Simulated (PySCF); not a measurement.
# C₂H₅AsSi: core binding energies at several levels of theory

Aim: compute the core binding energies of C₂H₅AsSi (`C#C[SiH2][AsH2]`) at several levels, and see how far they spread and what each costs.

The runs use PySCF 2.14.0, with density-fitted response routines of our own; the level of theory stands in each step. All values are computed, except where a source is named. Atoms are numbered from 0 throughout.

**1. Starting geometry**

9 atoms, charge 0, multiplicity 1; geometry from: GFN2-xTB. The atoms were then displaced at random by about 0.01 Å, so the start is not that level's minimum.

Bonds of the start (Å): C0–C1 1.17, C1–Si2 1.84, Si2–As3 2.38, C0–H4 1.07, Si2–H5 1.47, Si2–H6 1.46, As3–H7 1.49, As3–H8 1.50.

**2. Optimising the geometry at PBE0-D3(BJ)/def2-SVP**

What the job is given:

```
{"job": {"xc": "PBE0", "basis": "def2-SVP", "d3": "d3bj", "grid": 1, "shake": 0.01, "kind": "geom"}, "charge": 0, "multiplicity": 1}
C     -2.290180     0.468090     1.021620
C     -1.329800    -0.015170     0.547670
Si     0.195370    -0.748750    -0.184260
As     1.999440     0.776210     0.081360
H     -3.182530     0.918430     1.415980
H      0.480970    -1.982200     0.571430
H     -0.108800    -1.106930    -1.564350
H      2.833790     0.029490    -0.908610
H      1.459550     1.643680    -1.014570
```

The run is started by

```
> OMP_NUM_THREADS=1 python probes_run.py task.json out
```

This one command runs all jobs of the session in turn.

What it wrote:

```text
step   0  E = -2603.60599416  max force = 0.083220
step   1  E = -2603.61104197  max force = 0.010918
step   2  E = -2603.61131355  max force = 0.002207
step   3  E = -2603.61134273  max force = 0.001193
step   4  E = -2603.61136553  max force = 0.000724
step   5  E = -2603.61137235  max force = 0.000645
step   6  E = -2603.61137465  max force = 0.000377
optimisation converged
```

Run time: 14 s. Hardware: 1 thread of AMD EPYC 9R45, shared host; peak memory 0.42 GiB.

Along the way:

```tsv
step	energy from step 0 (eV)	largest force component (eV/Å)
0	0.0000	4.2793
1	-0.1374	0.5614
2	-0.1447	0.1135
3	-0.1455	0.0613
4	-0.1462	0.0372
5	-0.1463	0.0332
6	-0.1464	0.0194
```

Distances of close pairs at the start and the end, largest changes first:

```tsv
bond	before (Å)	after (Å)	change (Å)
C0–C1	1.175	1.217	+0.042
Si2–H6	1.458	1.493	+0.035
As3–H7	1.495	1.527	+0.033
As3–H8	1.498	1.525	+0.027
Si2–H5	1.474	1.493	+0.018
C1–Si2	1.844	1.833	-0.011
Si2–As3	2.377	2.371	-0.006
C0–H4	1.075	1.076	+0.001
```

The next job starts from the end point, and lists it.

```tsv
at the end point	value
point group (found at 0.08 Å tolerance)	C1
rotational constants (GHz, main isotopes)	8.126, 1.544, 1.333
dipole moment (D)	0.52
```

**3. Core-electron binding energies: SCAN, X2C**

What the job is given:

```
{"job": {"kind": "xps"}, "charge": 0, "multiplicity": 1}
C     -2.195156     0.459453     1.260059
C     -1.245640    -0.088458     0.731105
Si     0.218665    -0.853177    -0.062718
As     2.000887     0.703701     0.078158
H     -3.041809     0.934245     1.723568
H      0.601378    -2.084560     0.689299
H     -0.129392    -1.224086    -1.465872
H      2.829537    -0.084558    -0.934208
H      1.381805     1.572552    -1.012149
```

Method: delta-SCF UKS SCAN, pcX-2 on the ionised atom, pcseg-1 elsewhere, spin-free X2C.

What it wrote:

```text
ground state, core basis on atom 0 (C), 129 functions
  cycle   1  E = -2624.55060745  |g| = 4.07e-01
  cycle   2  E = -2624.51240212  |g| = 5.28e-01
  cycle   3  E = -2624.58802207  |g| = 1.76e-01
  cycle   4  E = -2624.59547371  |g| = 5.50e-02
  cycle   5  E = -2624.59632877  |g| = 9.21e-03
  cycle   6  E = -2624.59636252  |g| = 2.03e-03
  cycle   7  E = -2624.59636356  |g| = 7.65e-04
  cycle   8  E = -2624.59636401  |g| = 1.74e-04
  E(ground) = -2624.53203222 Eh
hole in C 1s of atom 0
  cycle   1  E = -2613.33719140  |g| = 1.50e+00
  cycle   2  E = -2609.67588402  |g| = 2.49e+00
  cycle   3  E = -2613.46646932  |g| = 7.74e-01
  cycle   4  E = -2613.66281774  |g| = 7.30e-01
  cycle   5  E = -2613.87566870  |g| = 2.99e-01
  cycle   6  E = -2613.91970308  |g| = 5.45e-02
  cycle   7  E = -2613.92173925  |g| = 2.05e-02
  cycle   8  E = -2613.92226766  |g| = 1.03e-02
  cycle   9  E = -2613.92248259  |g| = 7.00e-03
  cycle  10  E = -2613.92261895  |g| = 3.82e-03
  cycle  11  E = -2613.92265861  |g| = 1.95e-03
  cycle  12  E = -2613.92266233  |g| = 9.04e-04
  cycle  13  E = -2613.92266197  |g| = 2.04e-04
  E(ion) = -2613.85723743 Eh   <S^2> = 0.8536   hole on atom = 1.000   binding energy = 290.476 eV
ground state, core basis on atom 1 (C), 129 functions
  cycle   1  E = -2624.59691608  |g| = 6.45e-02
  cycle   2  E = -2624.59495733  |g| = 9.17e-02
  cycle   3  E = -2624.59647551  |g| = 5.11e-02
  cycle   4  E = -2624.59718360  |g| = 5.10e-03
  cycle   5  E = -2624.59719460  |g| = 6.67e-04
  cycle   6  E = -2624.59719584  |g| = 1.26e-04
  E(ground) = -2624.53264284 Eh
hole in C 1s of atom 1
  cycle   1  E = -2613.35087813  |g| = 1.51e+00
  cycle   2  E = -2610.66824222  |g| = 2.30e+00
  cycle   3  E = -2613.59971779  |g| = 6.30e-01
  cycle   4  E = -2613.73482512  |g| = 6.24e-01
  cycle   5  E = -2613.89560186  |g| = 2.52e-01
  cycle   6  E = -2613.92483237  |g| = 6.68e-02
  cycle   7  E = -2613.92811541  |g| = 1.84e-02
  cycle   8  E = -2613.92871945  |g| = 1.07e-02
  cycle   9  E = -2613.92908899  |g| = 7.14e-03
  cycle  10  E = -2613.92925531  |g| = 3.87e-03
  cycle  11  E = -2613.92928797  |g| = 1.78e-03
  cycle  12  E = -2613.92929019  |g| = 8.10e-04
  cycle  13  E = -2613.92929221  |g| = 2.53e-04
  E(ion) = -2613.86296772 Eh   <S^2> = 0.8742   hole on atom = 1.000   binding energy = 290.337 eV
ground state, core basis on atom 2 (Si), 140 functions
  cycle   1  E = -2624.68631833  |g| = 2.88e-01
  cycle   2  E = -2624.68508064  |g| = 7.96e-02
  cycle   3  E = -2624.67599803  |g| = 1.95e-01
  cycle   4  E = -2624.68657164  |g| = 1.50e-02
  cycle   5  E = -2624.68661060  |g| = 2.00e-03
  cycle   6  E = -2624.68660995  |g| = 3.19e-04
  E(ground) = -2624.58026646 Eh
hole in Si 1s of atom 2
  cycle   1  E = -2555.73726540  |g| = 4.35e+00
  cycle   2  E = -2555.35450521  |g| = 2.32e+00
  cycle   3  E = -2555.42213079  |g| = 1.41e+00
  cycle   4  E = -2556.50648394  |g| = 7.22e-01
  cycle   5  E = -2556.74805725  |g| = 3.17e-01
  cycle   6  E = -2556.80525076  |g| = 5.95e-02
  cycle   7  E = -2556.80763329  |g| = 1.66e-02
  cycle   8  E = -2556.80781085  |g| = 6.70e-03
  cycle   9  E = -2556.80784388  |g| = 1.73e-03
  cycle  10  E = -2556.80784674  |g| = 6.45e-04
  cycle  11  E = -2556.80784539  |g| = 3.29e-04
  E(ion) = -2556.70999262 Eh   <S^2> = 0.7527   hole on atom = 1.000   binding energy = 1846.844 eV
hole in Si 2p of atom 2
  cycle   1  E = -2620.39715540  |g| = 1.24e+00
  cycle   2  E = -2619.82840813  |g| = 1.38e+00
  cycle   3  E = -2620.38779196  |g| = 7.49e-01
  cycle   4  E = -2620.69043732  |g| = 2.82e-01
  cycle   5  E = -2620.72594134  |g| = 1.08e-01
  cycle   6  E = -2620.73332295  |g| = 1.82e-02
  cycle   7  E = -2620.73351774  |g| = 6.07e-03
  cycle   8  E = -2620.73354147  |g| = 1.78e-03
  cycle   9  E = -2620.73354509  |g| = 4.89e-04
  E(ion) = -2620.63908043 Eh   <S^2> = 0.7522   hole on atom = 1.002   binding energy = 107.245 eV
  2p3/2 = 107.024 eV   2p1/2 = 107.647 eV
```

Wall time 7.2 s (1 thread of AMD EPYC 9R45, shared host); peak memory 0.43 GiB.

The holes in one table. −ε is the ground-state orbital energy:

```tsv
hole	stands for	environment	ΔSCF (eV; 2p as the shell's mean)	−ε (eV)	⟨S²⟩
C1s on C0	C0	terminal alkyne carbon	290.48 (doubtful)	274.0	0.854
C1s on C1	C1	alkyne carbon	290.34 (doubtful)	273.7	0.874
Si1s on Si2	Si2	silicon bonded to C, As, 2 H	1846.84	1794.0	0.753
Si2p on Si2	Si2	silicon bonded to C, As, 2 H	107.23	96.8	0.752
```

Doubtful: the ion did not converge, its hole moved, or its ⟨S²⟩ is well above 0.75.

With the spin-orbit splitting: Si2 2p3/2 107.02, 2p1/2 107.65 eV. The table gives each 2p level as the mean over the whole 2p shell (two parts 2p3/2, one part 2p1/2), which differs a little from the single hole in the log.

**4. Core-electron binding energies: B3LYP, X2C**

The job, as its differences from that of step 3:

```diff
@@ -1,2 +1,2 @@
-{"job": {"kind": "xps"}, "charge": 0, "multiplicity": 1}
+{"job": {"kind": "xps", "xc": "B3LYP"}, "charge": 0, "multiplicity": 1}
 C     -2.195156     0.459453     1.260059
```

Level: delta-SCF UKS B3LYP, pcX-2 on the ionised atom, pcseg-1 elsewhere, spin-free X2C.

What it wrote:

```text
ground state, core basis on atom 0 (C), 129 functions
  cycle   1  E = -2624.41012498  |g| = 3.61e-01
  cycle   2  E = -2624.40056509  |g| = 3.95e-01
  cycle   3  E = -2624.44533186  |g| = 6.96e-02
  cycle   4  E = -2624.44586655  |g| = 5.29e-02
  cycle   5  E = -2624.44659004  |g| = 6.30e-03
  cycle   6  E = -2624.44660116  |g| = 1.34e-03
  cycle   7  E = -2624.44660034  |g| = 2.49e-04
  E(ground) = -2624.44902846 Eh
hole in C 1s of atom 0
  cycle   1  E = -2613.19054973  |g| = 1.51e+00
  cycle   2  E = -2610.12860935  |g| = 2.43e+00
  cycle   3  E = -2613.45422910  |g| = 6.39e-01
  cycle   4  E = -2613.60672095  |g| = 5.78e-01
  cycle   5  E = -2613.74307811  |g| = 2.17e-01
  cycle   6  E = -2613.76440690  |g| = 3.50e-02
  cycle   7  E = -2613.76523362  |g| = 1.05e-02
  cycle   8  E = -2613.76536113  |g| = 4.21e-03
  cycle   9  E = -2613.76539339  |g| = 2.40e-03
  cycle  10  E = -2613.76541148  |g| = 1.27e-03
  cycle  11  E = -2613.76541607  |g| = 4.90e-04
  E(ion) = -2613.76788994 Eh   <S^2> = 0.7853   hole on atom = 1.000   binding energy = 290.649 eV
ground state, core basis on atom 1 (C), 129 functions
  cycle   1  E = -2624.44691592  |g| = 4.60e-02
  cycle   2  E = -2624.44632829  |g| = 5.26e-02
  cycle   3  E = -2624.44677596  |g| = 3.24e-02
  cycle   4  E = -2624.44704221  |g| = 3.46e-03
  cycle   5  E = -2624.44704379  |g| = 1.37e-04
  E(ground) = -2624.44945710 Eh
hole in C 1s of atom 1
  cycle   1  E = -2613.20588421  |g| = 1.51e+00
  cycle   2  E = -2611.13065938  |g| = 2.18e+00
  cycle   3  E = -2613.57875070  |g| = 4.95e-01
  cycle   4  E = -2613.70348176  |g| = 3.73e-01
  cycle   5  E = -2613.75750230  |g| = 1.76e-01
  cycle   6  E = -2613.77162504  |g| = 4.40e-02
  cycle   7  E = -2613.77284196  |g| = 7.96e-03
  cycle   8  E = -2613.77294200  |g| = 3.73e-03
  cycle   9  E = -2613.77299007  |g| = 2.17e-03
  cycle  10  E = -2613.77300910  |g| = 8.94e-04
  cycle  11  E = -2613.77301164  |g| = 2.88e-04
  E(ion) = -2613.77545724 Eh   <S^2> = 0.7865   hole on atom = 1.000   binding energy = 290.454 eV
ground state, core basis on atom 2 (Si), 140 functions
  cycle   1  E = -2624.50906187  |g| = 1.65e-01
  cycle   2  E = -2624.50913929  |g| = 3.69e-02
  cycle   3  E = -2624.50917716  |g| = 2.31e-02
  cycle   4  E = -2624.50925750  |g| = 9.70e-03
  cycle   5  E = -2624.50927787  |g| = 2.60e-03
  cycle   6  E = -2624.50928201  |g| = 1.26e-04
  E(ground) = -2624.51197616 Eh
hole in Si 1s of atom 2
  cycle   1  E = -2555.59893540  |g| = 4.39e+00
  cycle   2  E = -2555.57406558  |g| = 2.16e+00
  cycle   3  E = -2555.86577245  |g| = 1.15e+00
  cycle   4  E = -2556.47208318  |g| = 6.27e-01
  cycle   5  E = -2556.66329290  |g| = 2.19e-01
  cycle   6  E = -2556.68941443  |g| = 3.13e-02
  cycle   7  E = -2556.69005819  |g| = 7.40e-03
  cycle   8  E = -2556.69009630  |g| = 1.74e-03
  cycle   9  E = -2556.69009863  |g| = 3.18e-04
  E(ion) = -2556.69285222 Eh   <S^2> = 0.7519   hole on atom = 1.000   binding energy = 1845.452 eV
hole in Si 2p of atom 2
  cycle   1  E = -2620.22844446  |g| = 1.23e+00
  cycle   2  E = -2619.93126376  |g| = 1.22e+00
  cycle   3  E = -2620.38550169  |g| = 5.66e-01
  cycle   4  E = -2620.54814892  |g| = 2.08e-01
  cycle   5  E = -2620.56748419  |g| = 6.91e-02
  cycle   6  E = -2620.57033095  |g| = 9.63e-03
  cycle   7  E = -2620.57039292  |g| = 1.86e-03
  cycle   8  E = -2620.57039594  |g| = 5.81e-04
  cycle   9  E = -2620.57039627  |g| = 1.90e-04
  E(ion) = -2620.57315904 Eh   <S^2> = 0.7529   hole on atom = 1.002   binding energy = 107.181 eV
  2p3/2 = 106.954 eV   2p1/2 = 107.573 eV
```

Run time: 11 s. Hardware: 1 thread of AMD EPYC 9R45, shared host; peak memory 0.55 GiB.

The holes in one table. −ε is the ground-state orbital energy:

```tsv
hole	stands for	environment	ΔSCF (eV; 2p as the shell's mean)	−ε (eV)	⟨S²⟩
C1s on C0	C0	terminal alkyne carbon	290.65	277.4	0.785
C1s on C1	C1	alkyne carbon	290.45	277.0	0.786
Si1s on Si2	Si2	silicon bonded to C, As, 2 H	1845.45	1803.5	0.752
Si2p on Si2	Si2	silicon bonded to C, As, 2 H	107.16	99.4	0.753
```

With the spin-orbit splitting: Si2 2p3/2 106.95, 2p1/2 107.57 eV. The table gives each 2p level as the mean over the whole 2p shell (two parts 2p3/2, one part 2p1/2), which differs a little from the single hole in the log.

**5. Core-electron binding energies: PBE0, X2C**

The job, as its differences from that of step 4:

```diff
@@ -1,2 +1,2 @@
-{"job": {"kind": "xps", "xc": "B3LYP"}, "charge": 0, "multiplicity": 1}
+{"job": {"kind": "xps", "xc": "PBE0"}, "charge": 0, "multiplicity": 1}
 C     -2.195156     0.459453     1.260059
```

Level: delta-SCF UKS PBE0, pcX-2 on the ionised atom, pcseg-1 elsewhere, spin-free X2C.

What it wrote:

```text
ground state, core basis on atom 0 (C), 129 functions
  cycle   1  E = -2623.84233272  |g| = 3.31e-01
  cycle   2  E = -2623.84117332  |g| = 3.28e-01
  cycle   3  E = -2623.87186129  |g| = 6.61e-02
  cycle   4  E = -2623.87243989  |g| = 4.56e-02
  cycle   5  E = -2623.87298296  |g| = 4.80e-03
  cycle   6  E = -2623.87299211  |g| = 1.06e-03
  cycle   7  E = -2623.87299167  |g| = 1.72e-04
  E(ground) = -2623.87510142 Eh
hole in C 1s of atom 0
  cycle   1  E = -2612.63584441  |g| = 1.51e+00
  cycle   2  E = -2610.04465617  |g| = 2.28e+00
  cycle   3  E = -2612.95376547  |g| = 5.76e-01
  cycle   4  E = -2613.11712784  |g| = 4.53e-01
  cycle   5  E = -2613.19545243  |g| = 1.86e-01
  cycle   6  E = -2613.21074607  |g| = 2.93e-02
  cycle   7  E = -2613.21135462  |g| = 9.75e-03
  cycle   8  E = -2613.21150770  |g| = 4.93e-03
  cycle   9  E = -2613.21157426  |g| = 3.08e-03
  cycle  10  E = -2613.21161609  |g| = 1.47e-03
  cycle  11  E = -2613.21162350  |g| = 4.42e-04
  E(ion) = -2613.21377190 Eh   <S^2> = 0.8039   hole on atom = 1.000   binding energy = 290.110 eV
ground state, core basis on atom 1 (C), 129 functions
  cycle   1  E = -2623.87376206  |g| = 6.20e-02
  cycle   2  E = -2623.87314074  |g| = 5.45e-02
  cycle   3  E = -2623.87336593  |g| = 4.59e-02
  cycle   4  E = -2623.87390993  |g| = 1.01e-03
  cycle   5  E = -2623.87391109  |g| = 1.09e-04
  E(ground) = -2623.87600461 Eh
hole in C 1s of atom 1
  cycle   1  E = -2612.64958863  |g| = 1.51e+00
  cycle   2  E = -2611.15722780  |g| = 2.04e+00
  cycle   3  E = -2613.09293039  |g| = 4.12e-01
  cycle   4  E = -2613.19579304  |g| = 1.81e-01
  cycle   5  E = -2613.21222785  |g| = 1.04e-01
  cycle   6  E = -2613.21713733  |g| = 3.46e-02
  cycle   7  E = -2613.21789019  |g| = 7.84e-03
  cycle   8  E = -2613.21805341  |g| = 4.99e-03
  cycle   9  E = -2613.21817232  |g| = 2.51e-03
  cycle  10  E = -2613.21820406  |g| = 9.35e-04
  cycle  11  E = -2613.21820614  |g| = 2.39e-04
  E(ion) = -2613.22032288 Eh   <S^2> = 0.8082   hole on atom = 1.000   binding energy = 289.956 eV
ground state, core basis on atom 2 (Si), 140 functions
  cycle   1  E = -2623.93514864  |g| = 2.09e-01
  cycle   2  E = -2623.93518628  |g| = 2.97e-02
  cycle   3  E = -2623.93512378  |g| = 2.92e-02
  cycle   4  E = -2623.93527199  |g| = 1.33e-02
  cycle   5  E = -2623.93531731  |g| = 1.50e-03
  cycle   6  E = -2623.93531852  |g| = 8.82e-05
  E(ground) = -2623.93766886 Eh
hole in Si 1s of atom 2
  cycle   1  E = -2555.05474053  |g| = 4.39e+00
  cycle   2  E = -2555.20788464  |g| = 2.01e+00
  cycle   3  E = -2555.50867613  |g| = 1.02e+00
  cycle   4  E = -2555.98230061  |g| = 5.47e-01
  cycle   5  E = -2556.12915047  |g| = 1.71e-01
  cycle   6  E = -2556.14508090  |g| = 2.26e-02
  cycle   7  E = -2556.14540996  |g| = 5.30e-03
  cycle   8  E = -2556.14542773  |g| = 1.25e-03
  cycle   9  E = -2556.14542962  |g| = 2.74e-04
  E(ion) = -2556.14785500 Eh   <S^2> = 0.7520   hole on atom = 1.000   binding energy = 1844.655 eV
hole in Si 2p of atom 2
  cycle   1  E = -2619.66624730  |g| = 1.23e+00
  cycle   2  E = -2619.47117177  |g| = 1.12e+00
  cycle   3  E = -2619.85692743  |g| = 5.12e-01
  cycle   4  E = -2619.99098740  |g| = 1.77e-01
  cycle   5  E = -2620.00521374  |g| = 5.58e-02
  cycle   6  E = -2620.00706904  |g| = 7.47e-03
  cycle   7  E = -2620.00710544  |g| = 1.51e-03
  cycle   8  E = -2620.00710748  |g| = 5.56e-04
  cycle   9  E = -2620.00710746  |g| = 2.25e-04
  E(ion) = -2620.00953747 Eh   <S^2> = 0.7536   hole on atom = 1.002   binding energy = 106.890 eV
  2p3/2 = 106.664 eV   2p1/2 = 107.281 eV
```

It took 10 s on 1 thread of AMD EPYC 9R45, shared host; peak memory 0.56 GiB.

Binding energies by hole, beside the orbital energy of the ground state; the difference holds orbital relaxation and, for a density functional, its self-interaction error:

```tsv
hole	stands for	environment	ΔSCF (eV; 2p as the shell's mean)	−ε (eV)	⟨S²⟩
C1s on C0	C0	terminal alkyne carbon	290.11	278.8	0.804
C1s on C1	C1	alkyne carbon	289.96	278.4	0.808
Si1s on Si2	Si2	silicon bonded to C, As, 2 H	1844.65	1807.3	0.752
Si2p on Si2	Si2	silicon bonded to C, As, 2 H	106.87	100.2	0.754
```

With the spin-orbit splitting: Si2 2p3/2 106.66, 2p1/2 107.28 eV. The table gives each 2p level as the mean over the whole 2p shell (two parts 2p3/2, one part 2p1/2), which differs a little from the single hole in the log.

**6. Core-electron binding energies: PBE, X2C**

The job, as its differences from that of step 5:

```diff
@@ -1,2 +1,2 @@
-{"job": {"kind": "xps", "xc": "PBE0"}, "charge": 0, "multiplicity": 1}
+{"job": {"kind": "xps", "xc": "PBE"}, "charge": 0, "multiplicity": 1}
 C     -2.195156     0.459453     1.260059
```

Level: delta-SCF UKS PBE, pcX-2 on the ionised atom, pcseg-1 elsewhere, spin-free X2C.

What it wrote:

```text
ground state, core basis on atom 0 (C), 129 functions
  cycle   1  E = -2623.73438471  |g| = 4.26e-01
  cycle   2  E = -2623.67694287  |g| = 6.02e-01
  cycle   3  E = -2623.78118657  |g| = 1.37e-01
  cycle   4  E = -2623.78379536  |g| = 9.42e-02
  cycle   5  E = -2623.78614544  |g| = 1.51e-02
  cycle   6  E = -2623.78622871  |g| = 2.79e-03
  cycle   7  E = -2623.78623236  |g| = 7.75e-04
  cycle   8  E = -2623.78623267  |g| = 1.92e-04
  E(ground) = -2623.78907695 Eh
hole in C 1s of atom 0
  cycle   1  E = -2612.56506792  |g| = 1.52e+00
  cycle   2  E = -2608.32536459  |g| = 2.68e+00
  cycle   3  E = -2612.58975989  |g| = 8.57e-01
  cycle   4  E = -2612.74588206  |g| = 9.10e-01
  cycle   5  E = -2613.07549337  |g| = 3.36e-01
  cycle   6  E = -2613.13961621  |g| = 5.99e-02
  cycle   7  E = -2613.14158214  |g| = 2.55e-02
  cycle   8  E = -2613.14207738  |g| = 7.31e-03
  cycle   9  E = -2613.14212612  |g| = 2.08e-03
  cycle  10  E = -2613.14213393  |g| = 9.84e-04
  cycle  11  E = -2613.14213277  |g| = 5.95e-04
  cycle  12  E = -2613.14213466  |g| = 1.35e-04
  E(ion) = -2613.14503448 Eh   <S^2> = 0.7824   hole on atom = 1.000   binding energy = 289.639 eV
ground state, core basis on atom 1 (C), 129 functions
  cycle   1  E = -2623.78660968  |g| = 7.75e-02
  cycle   2  E = -2623.78408265  |g| = 1.03e-01
  cycle   3  E = -2623.78499674  |g| = 8.36e-02
  cycle   4  E = -2623.78683206  |g| = 6.81e-03
  cycle   5  E = -2623.78684978  |g| = 3.16e-04
  E(ground) = -2623.78968155 Eh
hole in C 1s of atom 1
  cycle   1  E = -2612.57658459  |g| = 1.52e+00
  cycle   2  E = -2608.67001603  |g| = 2.73e+00
  cycle   3  E = -2612.65146165  |g| = 7.70e-01
  cycle   4  E = -2612.66448620  |g| = 9.62e-01
  cycle   5  E = -2613.12428456  |g| = 2.06e-01
  cycle   6  E = -2613.13895391  |g| = 1.10e-01
  cycle   7  E = -2613.14633357  |g| = 2.23e-02
  cycle   8  E = -2613.14675269  |g| = 3.81e-03
  cycle   9  E = -2613.14677129  |g| = 1.99e-03
  cycle  10  E = -2613.14677981  |g| = 9.91e-04
  cycle  11  E = -2613.14678261  |g| = 5.18e-04
  cycle  12  E = -2613.14678330  |g| = 1.27e-04
  E(ion) = -2613.14965064 Eh   <S^2> = 0.7829   hole on atom = 1.000   binding energy = 289.530 eV
ground state, core basis on atom 2 (Si), 140 functions
  cycle   1  E = -2623.84894212  |g| = 2.67e-01
  cycle   2  E = -2623.84889265  |g| = 4.60e-02
  cycle   3  E = -2623.84854310  |g| = 5.21e-02
  cycle   4  E = -2623.84889875  |g| = 3.25e-02
  cycle   5  E = -2623.84916383  |g| = 5.91e-03
  cycle   6  E = -2623.84917440  |g| = 4.28e-04
  E(ground) = -2623.85233313 Eh
hole in Si 1s of atom 2
  cycle   1  E = -2555.00368641  |g| = 4.42e+00
  cycle   2  E = -2554.18735843  |g| = 2.60e+00
  cycle   3  E = -2554.17893812  |g| = 1.65e+00
  cycle   4  E = -2555.63336689  |g| = 9.02e-01
  cycle   5  E = -2555.97721449  |g| = 4.68e-01
  cycle   6  E = -2556.09761495  |g| = 8.12e-02
  cycle   7  E = -2556.10221671  |g| = 2.77e-02
  cycle   8  E = -2556.10273732  |g| = 8.53e-03
  cycle   9  E = -2556.10278249  |g| = 2.90e-03
  cycle  10  E = -2556.10278443  |g| = 8.29e-04
  cycle  11  E = -2556.10278564  |g| = 3.51e-04
  E(ion) = -2556.10603838 Eh   <S^2> = 0.7515   hole on atom = 1.000   binding energy = 1843.471 eV
hole in Si 2p of atom 2
  cycle   1  E = -2619.59243720  |g| = 1.24e+00
  cycle   2  E = -2618.76399490  |g| = 1.58e+00
  cycle   3  E = -2619.49912592  |g| = 8.50e-01
  cycle   4  E = -2619.86642791  |g| = 3.61e-01
  cycle   5  E = -2619.92105155  |g| = 1.47e-01
  cycle   6  E = -2619.93445693  |g| = 2.53e-02
  cycle   7  E = -2619.93486629  |g| = 6.12e-03
  cycle   8  E = -2619.93489404  |g| = 1.69e-03
  cycle   9  E = -2619.93489604  |g| = 4.32e-04
  E(ion) = -2619.93812387 Eh   <S^2> = 0.7518   hole on atom = 1.002   binding energy = 106.511 eV
  2p3/2 = 106.326 eV   2p1/2 = 106.950 eV
```

It took 4.9 s on 1 thread of AMD EPYC 9R45, shared host; peak memory 0.52 GiB.

Binding energies by hole, beside the orbital energy of the ground state; the difference holds orbital relaxation and, for a density functional, its self-interaction error:

```tsv
hole	stands for	environment	ΔSCF (eV; 2p as the shell's mean)	−ε (eV)	⟨S²⟩
C1s on C0	C0	terminal alkyne carbon	289.64	269.4	0.782
C1s on C1	C1	alkyne carbon	289.53	269.1	0.783
Si1s on Si2	Si2	silicon bonded to C, As, 2 H	1843.47	1784.1	0.752
Si2p on Si2	Si2	silicon bonded to C, As, 2 H	106.53	94.6	0.752
```

With the spin-orbit splitting: Si2 2p3/2 106.33, 2p1/2 106.95 eV. The table gives each 2p level as the mean over the whole 2p shell (two parts 2p3/2, one part 2p1/2), which differs a little from the single hole in the log.

(Continued in part 2 of 2.)
